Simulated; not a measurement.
# SiO2 (1T sheet): nanotubes

Aim: for SiO2 (1T sheet), find the cost of rolling the sheet, and the tubes' gaps. The parent is relaxed first.

Computed with an electronic-structure code (DFT PBE, scalar-relativistic, plane waves, PAW, unless a step's input says otherwise).

**1. The structure to begin with**

It takes space group P-3m1 (No. 164, trigonal). The conventional cell has a = 2.321 Å, b = 2.321 Å, c = 18.000 Å, α = 90.00°, β = 90.00°, γ = 120.00°. Around Si (site symmetry -3m) lie 6 O at 1.65 Å. O (site symmetry 3m) has 3 Si at 1.65 Å as nearest neighbours.

Coordinates:

```
Si O
1.0
     2.32100    0.00000    0.00000
    -1.16050    2.01005    0.00000
     0.00000    0.00000   18.00000
Si O
1 2
Direct
  0.33333 0.66667 0.50000
  0.66667 0.33333 0.55311
  0.00000 0.00000 0.44689
```

**2. A first look at the start**

Input file input.yaml:

```yaml
crystal:
  lattice:
    - [2.321001, 0.0, 0.0]
    - [-1.1605, 2.010046, 0.0]
    - [0.0, 0.0, 18.0]
  atoms:
    - { symbol: Si, position: [0.33333333, 0.66666667, 0.5] }
    - { symbol: O, position: [0.66666667, 0.33333333, 0.55311191] }
    - { symbol: O, position: [0.0, 0.0, 0.44688809] }
  periodic: [true, true, false]
basis:
  ecutwfc: 420
kpoints:
  mp_grid: { grid: [12, 12, 1] }
hamiltonian:
  xc: pbe
scf:
  occupations: { method: gaussian, width: 0.1 }
output:
  forces: true
  stress: true
  eigenvalues: true
```

Command:

```sh
dft run input.yaml --threads 8 --pin off --max-ram 18432MiB --backend cpu --events-out ev --progress --plain --runs-dir out
```

The log of the run, shortened:

```text
[...]
SCF converged after 8 iterations
an eigenvalue changed by more than its tolerance at an iteration that met the thresholds in force, so the SCF went on 2 times, its first undamped step at iteration 7: the last check found none over its tolerance
Free energy (F): -1769.999860 eV
[...]
E sigma→0 (E₀):  -1769.999860 eV
Fermi energy:    -4.652922 eV
[...]
--- Forces (eV/Å), atoms counted from 1 ---
  atom   1  Si     0.00000000    -0.00000000     0.00000000
  atom   2  O      0.00000000    -0.00000000     2.73587341
  atom   3  O      0.00000000     0.00000000    -2.73587341
[...]
--- 2D stress c σ (N/m, compression-positive) ---
       81.409129       0.000000       0.000000
        0.000000      81.409129       0.000000
        0.000000       0.000000       0.000000
  P = ½ c Tr σ = 81.4091 N/m
--- Band table (eV; the first three rows and the last of 19) ---
  k-point 0: bands = ["-33.3788", "-28.8391", "-15.7402", "-10.8409", "-10.2151", "-10.2151", "-8.8335", "-8.8335", "-0.4731 (-0.4751°)", "-0.2416 (-0.2501°)", "0.5010", "0.6006"]
[...]
  ° read free of the cell's end (the report's vacuum.weakly_bound_levels)
```


The probe gives largest force 2.74 eV/Å, gap on this mesh 8.36 eV. 

[end of part 1 of 4]

Wall-clock times: PBE single point (3 atoms), 1.7 s; PBE cell relaxation (3 runs, 3 to 30 atoms), 1.6 s to 3.1 min each. They ran on 8 threads of Intel Xeon 6975P-C (Granite Rapids). The times give a sense of scale, and aren't a controlled comparison. The hosts were shared, and the program was a development build.
